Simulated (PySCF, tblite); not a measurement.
**C₃H₁₀GeOSi: geometry, infrared bands and NMR shifts**

Wanted: the infrared bands and NMR shifts of C₃H₁₀GeOSi (`CO[C@@H]1C[SiH2][GeH2]1`), by calculation.

Computed with tblite 0.8.0 and PySCF 2.14.0, with density-fitted response routines of our own, on a single molecule in the gas phase. Atoms count from 0, in the outputs and in this text.

**1. Starting geometry**

16 atoms, charge 0, multiplicity 1; geometry from: force field or distance geometry start.

Bonds of the start (Å): C0–O1 1.40, O1–C2 1.40, C2–C3 1.49, C3–Si4 1.87, Si4–Ge5 2.29, Ge5–C2 1.93, C0–H6 1.09, C0–H7 1.10, C0–H8 1.11, C2–H9 1.12, C3–H10 1.12, C3–H11 1.12, Si4–H12 1.46, Si4–H13 1.46, Ge5–H14 1.54, Ge5–H15 1.52.

**2. Relaxing the molecule with GFN2-xTB**

Job settings and geometry (Å):

```
{"job": {"kind": "relax", "xc": "GFN2-xTB", "basis": "xTB"}, "charge": 0, "multiplicity": 1}
C     -2.208600    -0.507100     0.688700
O     -0.832400    -0.408000     0.911500
C     -0.305000    -0.026100    -0.330700
C      0.880100    -0.779500    -0.816600
Si     2.028000    -0.126400     0.513300
Ge     0.746100     1.590200    -0.297700
H     -2.403900    -1.244700    -0.092900
H     -2.673500    -0.712800     1.666900
H     -2.590500     0.476500     0.336700
H     -1.153000     0.075200    -1.047700
H      1.143300    -0.463100    -1.852900
H      0.740100    -1.892000    -0.795700
H      1.703600    -0.641600     1.845100
H      3.445000    -0.092900     0.159700
H      0.360600     2.638000     0.769400
H      1.112400     2.123100    -1.668800
```

On the command line:

```
$ OMP_NUM_THREADS=1 python probes_run.py task.json out
```

The driver reads the jobs from task.json and runs them one after another.

The log of the run:

```text
step      E/eV     max force
  0    -521.23677    3.018
  1    -521.53551    1.632
  2    -521.69240    0.942
  3    -521.86697    1.141
  4    -521.96571    0.814
  5    -522.03868    0.586
  6    -522.10073    0.592
  7    -522.16170    0.644
  8    -522.19890    0.582
  9    -522.22476    0.472
 10    -522.24468    0.338
 11    -522.25788    0.378
 12    -522.26937    0.447
 13    -522.28067    0.295
 14    -522.28798    0.185
 15    -522.29425    0.233
 16    -522.30113    0.312
 17    -522.30823    0.304
 18    -522.31432    0.180
 19    -522.31827    0.145
 20    -522.32070    0.106
 21    -522.32302    0.134
 22    -522.32587    0.120
 23    -522.32922    0.173
 24    -522.33315    0.176
 25    -522.33753    0.174
 26    -522.34168    0.151
 27    -522.34479    0.124
 28    -522.34678    0.109
 29    -522.34829    0.118
 30    -522.34985    0.127
 31    -522.35144    0.110
 32    -522.35278    0.088
 33    -522.35372    0.063
 34    -522.35438    0.062
 35    -522.35494    0.062
 36    -522.35552    0.064
 37    -522.35609    0.065
 38    -522.35663    0.062
 39    -522.35716    0.056
 40    -522.35772    0.065
 41    -522.35831    0.066
 42    -522.35890    0.062
 43    -522.35945    0.056
 44    -522.36000    0.071
 45    -522.36069    0.078
 46    -522.36162    0.088
 47    -522.36271    0.094
 48    -522.36363    0.068
 49    -522.36425    0.061
 50    -522.36475    0.060
 51    -522.36541    0.089
 52    -522.36660    0.120
 53    -522.36867    0.148
 54    -522.37164    0.160
 55    -522.37498    0.160
 56    -522.37841    0.179
 57    -522.37906    0.265
 58    -522.38460    0.219
 59    -522.38830    0.160
 60    -522.39577    0.224
 61    -522.40249    0.229
 62    -522.40616    0.330
 63    -522.41375    0.191
 64    -522.41949    0.167
 65    -522.42820    0.175
 66    -522.43162    0.122
 67    -522.43399    0.125
 68    -522.43591    0.113
 69    -522.43767    0.125
 70    -522.44013    0.112
 71    -522.44183    0.102
 72    -522.44402    0.104
 73    -522.44589    0.124
 74    -522.44765    0.114
 75    -522.44914    0.086
 76    -522.45027    0.074
 77    -522.45102    0.070
 78    -522.45150    0.069
 79    -522.45250    0.064
 80    -522.45378    0.094
 81    -522.45521    0.090
 82    -522.45640    0.078
 83    -522.45724    0.068
 84    -522.45793    0.057
 85    -522.45862    0.059
 86    -522.45922    0.051
 87    -522.45964    0.043
 88    -522.45999    0.046
 89    -522.46042    0.063
 90    -522.46105    0.081
 91    -522.46181    0.072
 92    -522.46243    0.066
 93    -522.46285    0.067
 94    -522.46322    0.061
 95    -522.46368    0.051
 96    -522.46418    0.052
 97    -522.46455    0.065
 98    -522.46479    0.060
 99    -522.46503    0.048
100    -522.46538    0.039
101    -522.46586    0.042
102    -522.46635    0.050
103    -522.46678    0.053
104    -522.46727    0.053
105    -522.46799    0.058
106    -522.46916    0.078
107    -522.47074    0.093
108    -522.47271    0.099
109    -522.47448    0.085
110    -522.47566    0.065
111    -522.47634    0.073
112    -522.47720    0.051
113    -522.47776    0.054
114    -522.47845    0.057
115    -522.47907    0.065
116    -522.47984    0.071
117    -522.48029    0.048
118    -522.48057    0.045
119    -522.48099    0.051
120    -522.48146    0.050
121    -522.48189    0.055
122    -522.48222    0.047
123    -522.48251    0.039
124    -522.48280    0.045
125    -522.48304    0.042
126    -522.48322    0.026
127    -522.48334    0.024
128    -522.48343    0.022
129    -522.48349    0.020
130    -522.48355    0.021
131    -522.48360    0.023
132    -522.48368    0.023
133    -522.48382    0.019
134    -522.48389    0.018
135    -522.48394    0.014
136    -522.48396    0.009
```

Relaxation path: (not every step is listed)

```tsv
step	energy from step 0 (eV)	largest force (eV/Å)
0	0.0000	3.0184
1	-0.2987	1.6323
2	-0.4556	0.9417
3	-0.6302	1.1413
4	-0.7289	0.8140
5	-0.8019	0.5860
6	-0.8640	0.5921
7	-0.9249	0.6436
8	-0.9621	0.5823
20	-1.0839	0.1061
32	-1.1160	0.0876
44	-1.1232	0.0712
56	-1.1416	0.1791
68	-1.1991	0.1132
80	-1.2170	0.0936
92	-1.2257	0.0661
104	-1.2305	0.0530
116	-1.2431	0.0713
128	-1.2467	0.0220
131	-1.2468	0.0228
132	-1.2469	0.0234
133	-1.2471	0.0191
134	-1.2471	0.0185
135	-1.2472	0.0136
136	-1.2472	0.0088
```

Close pairs (by a distance rule), those that changed most:

```tsv
bond	before (Å)	after (Å)	change (Å)
C2–Ge5	1.928	2.013	+0.085
Si4–Ge5	2.291	2.362	+0.071
C2–C3	1.486	1.543	+0.057
C3–Si4	1.874	1.914	+0.040
Ge5–H14	1.544	1.510	-0.035
C3–H11	1.121	1.090	-0.032
C3–H10	1.115	1.092	-0.023
O1–C2	1.403	1.424	+0.022
```

The next job starts from the end point, and lists it.

**3. Infrared spectrum with GFN2-xTB**

Job settings and geometry (Å):

```
{"job": {"kind": "ir", "xc": "GFN2-xTB", "basis": "xTB"}, "charge": 0, "multiplicity": 1}
C     -2.089359    -0.663512     0.687619
O     -1.074750     0.303762     0.629242
C     -0.353929     0.368398    -0.597285
C      0.622927    -0.815808    -0.753669
Si     2.029440    -0.248615     0.413985
Ge     0.958789     1.800181    -0.069654
H     -1.689247    -1.682883     0.737459
H     -2.661370    -0.463396     1.592661
H     -2.750581    -0.586755    -0.184104
H     -1.062867     0.433785    -1.433226
H      0.975769    -0.843304    -1.786723
H      0.154792    -1.779182    -0.551814
H      1.897231    -0.729640     1.788523
H      3.378210    -0.519224    -0.093066
H      0.269397     2.771955     0.857310
H      1.387948     2.663184    -1.248669
```

The log of the run:

```text
mode    cm-1     km/mol
  1      59.1      0.99
  2     100.5      1.84
  3     156.4      4.01
  4     205.5      4.55
  5     275.6      5.21
  6     299.4     15.65
  7     333.8      5.43
  8     347.7     12.32
  9     408.2      3.31
 10     455.2     70.98
 11     477.2    149.57
 12     514.4    138.07
 13     552.1     47.10
 14     624.0    130.97
 15     691.2    185.64
 16     720.9     84.23
 17     760.9     73.94
 18     764.6    292.14
 19     837.0    166.38
 20     908.7     27.18
 21     990.1      8.00
 22    1059.0     46.92
 23    1096.0     35.37
 24    1127.7      3.22
 25    1135.6      8.37
 26    1164.6     12.30
 27    1232.1     10.75
 28    1307.3     15.69
 29    1406.0      1.17
 30    1464.1      2.36
 31    1480.2      4.17
 32    1492.4      1.88
 33    1810.4    430.59
 34    1932.6    531.32
 35    2214.2    348.32
 36    2252.5    323.94
 37    2852.7     98.72
 38    2902.8     54.05
 39    2923.6     46.14
 40    2958.7     45.71
 41    2981.1     35.92
 42    3015.1     26.80
```

Which atoms move in the most intense modes:

```tsv
cm⁻¹	km/mol	atoms
477	149.6	H12 46 %, H15 16 %, H14 12 %
691	185.6	C2 40 %, H15 14 %, H9 11 %
765	292.1	H13 40 %, H12 36 %, Si4 11 %
837	166.4	H15 45 %, H14 43 %
1810	430.6	H15 83 %, H14 15 %
1933	531.3	H14 83 %, H15 15 %
2214	348.3	H13 96 %
2252	323.9	H12 96 %
```

**4. Nuclear shieldings: PBE0/pcSseg-1**

The job, as its differences from that of step 3:

```diff
@@ -1,2 +1,2 @@
-{"job": {"kind": "ir", "xc": "GFN2-xTB", "basis": "xTB"}, "charge": 0, "multiplicity": 1}
+{"job": {"kind": "nmr", "xc": "PBE0", "basis": "pcSseg-1"}, "charge": 0, "multiplicity": 1}
 C     -2.089359    -0.663512     0.687619
```

With the program's defaults for keys left out, this is: GIAO PBE0/pcSseg-1 NMR shielding, non-relativistic, gas phase.

The log of the run:

```text
coarse grid: 59272 points
cycle   1  E = -2561.0463796776  dE = -1.109e-01  |g| = 9.856e-01  |ddm| = 3.661e+00
cycle   2  E = -2560.9568855058  dE =  8.949e-02  |g| = 1.152e+00  |ddm| = 1.507e+00
cycle   3  E = -2561.1367487587  dE = -1.799e-01  |g| = 1.953e-01  |ddm| = 1.107e+00
cycle   4  E = -2561.1431601076  dE = -6.411e-03  |g| = 6.130e-02  |ddm| = 1.828e-01
cycle   5  E = -2561.1436327052  dE = -4.726e-04  |g| = 1.137e-02  |ddm| = 5.343e-02
cycle   6  E = -2561.1436596415  dE = -2.694e-05  |g| = 3.244e-03  |ddm| = 1.470e-02
cycle   7  E = -2561.1436621567  dE = -2.515e-06  |g| = 1.101e-03  |ddm| = 4.146e-03
final grid: 123520 points
cycle   8  E = -2561.1436138919  dE =  2.365e-07  |g| = 1.560e-03  |ddm| = 3.765e-03
cycle   9  E = -2561.1436131676  dE =  7.243e-07  |g| = 2.308e-03  |ddm| = 4.180e-03
cycle  10  E = -2561.1436145120  dE = -1.344e-06  |g| = 9.797e-05  |ddm| = 2.425e-03
cycle  11  E = -2561.1436145144  dE = -2.340e-09  |g| = 2.798e-05  |ddm| = 1.398e-04
cycle  12  E = -2561.1436145144  dE = -8.049e-11  |g| = 3.582e-06  |ddm| = 1.815e-05
converged SCF energy = -2561.1436145144

GIAO shielding tensors (ppm)
atom      isotropic    diamagn.    paramagn.     s11        s22        s33       span
  0 C      129.147     244.553    -115.406     88.164    115.120    184.156     95.992
  1 O      296.170     398.931    -102.760    265.897    286.876    335.738     69.840
  2 C       97.680     249.163    -151.483     76.413     83.541    133.086     56.673
  3 C      167.046     252.594     -85.548    147.366    165.111    188.661     41.295
  4 Si     388.470     879.069    -490.600    332.007    381.802    451.600    119.593
  5 Ge    1510.021    2758.312   -1248.292   1382.891   1491.635   1655.536    272.645
  6 H       27.884      30.504      -2.620     23.309     26.221     34.122     10.813
  7 H       27.845      28.967      -1.122     23.643     25.361     34.533     10.890
  8 H       29.008      29.661      -0.652     25.135     26.188     35.702     10.568
  9 H       27.513      32.995      -5.482     24.364     27.535     30.639      6.275
 10 H       30.200      31.505      -1.304     26.802     27.605     36.195      9.393
 11 H       29.626      31.772      -2.146     24.649     28.187     36.043     11.394
 12 H       26.802      28.517      -1.715     23.773     24.869     31.764      7.991
 13 H       26.862      28.316      -1.454     23.315     24.341     32.930      9.615
 14 H       27.340      29.861      -2.521     20.795     22.828     38.398     17.602
 15 H       26.941      29.772      -2.831     21.051     22.015     37.757     16.706
```

Wall time 97 s (1 thread of Intel Xeon at 2.50GHz, shared host); peak memory 0.97 GiB.

The references, computed at this level on geometries of the same kind, shield at (ppm): 1H TMS 31.72, 13C TMS 186.9, 29Si TMS 349.2, 17O H2O 336.1, 73Ge GeMe4 1331. Their shielding less the atom's gives the shift. The references are single molecules in the gas phase, so shifts against H2O, NH3, PH3, H3PO4 or CFCl3 are not on the usual liquid scales and can be off by tens of ppm. Atoms listed in one row are averaged.

```tsv
atoms	environment	σ (ppm)	δ (ppm)
C2	sp3 CH bonded to Ge and O	97.7	89.2
C0	methyl carbon bonded to O	129.1	57.8
C3	sp3 CH2 bonded to Si	167.0	19.9
H12	hydrogen on a silicon bonded to C, Ge, in a 4-membered ring	26.80	4.91
H13	hydrogen on a silicon bonded to C, Ge, in a 4-membered ring	26.86	4.86
H15	hydrogen on a germanium bonded to C, Si, in a 4-membered ring	26.94	4.78
H14	hydrogen on a germanium bonded to C, Si, in a 4-membered ring	27.34	4.38
H9	hydrogen on an sp3 CH bonded to Ge and O	27.51	4.20
H6, H7, H8	hydrogen on a methyl carbon bonded to O	28.25	3.47
H11	hydrogen on an sp3 CH2 bonded to Si	29.63	2.09
H10	hydrogen on an sp3 CH2 bonded to Si	30.20	1.52
O1	ether oxygen	296.2	39.9
Si4	silicon bonded to C, Ge, 2 H, in a 4-membered ring	388.5	-39.3
Ge5	germanium bonded to C, Si, 2 H, in a 4-membered ring	1510	-179
```

Charges from the same density, by scheme (e):

```tsv
atoms	Mulliken	IAO	Hirshfeld	ESP fit
C0	-0.01	-0.20	-0.04	-0.17
O1	-0.52	-0.40	-0.14	-0.28
C2	-0.21	-0.13	-0.04	0.07
C3	-0.44	-0.55	-0.18	-0.34
Si4	0.53	0.48	0.25	0.31
Ge5	0.08	0.33	0.21	0.00
```

Mayer bond orders: C0–O1 0.93, O1–C2 0.86, C2–C3 0.95, C3–Si4 0.90, Si4–Ge5 0.90, Ge5–C2 0.86.

Ring of atoms C2, C3, Si4, Ge5: NICS(0) 1.0, NICS(1) -1.2, NICS(1)zz 5.1 ppm (means of both faces).

**5. Results**

```
                                                              quantity                                               value
                             strongest single infrared mode (GFN2-xTB)                               1933 cm⁻¹, 531 km/mol
                                          zero-point energy (GFN2-xTB)                                       71.9 kcal/mol
                                13C shifts against TMS (PBE0/pcSseg-1)                                89.2, 57.8, 19.9 ppm
1H shifts against TMS (PBE0/pcSseg-1, means over atoms taken as alike)  4.91, 4.86, 4.78, 4.38, 4.20, 3.47, 2.09, 1.52 ppm
                                17O shifts against H2O (PBE0/pcSseg-1)                                            39.9 ppm
                               29Si shifts against TMS (PBE0/pcSseg-1)                                           -39.3 ppm
                             73Ge shifts against GeMe4 (PBE0/pcSseg-1)                                            -179 ppm
```

**Reading.** Relaxing lowered the energy by 1.247 eV in 136 steps; the close pair that moved most is C2–Ge5, from 1.928 to 2.013 Å. No mode is imaginary among the 42: a minimum at this level. The strongest single mode, at 1933 cm⁻¹, moves mainly H14. Unscaled tight-binding wavenumbers are off by several per cent, some by more. Its intensities can rank the bands wrongly. At PBE0/pcSseg-1: Shielding is most anisotropic at Ge5 (span 273 ppm, paramagnetic term -1248 ppm). Spin-orbit coupling is left out, which matters for shieldings and couplings at and beside the heavy atoms.
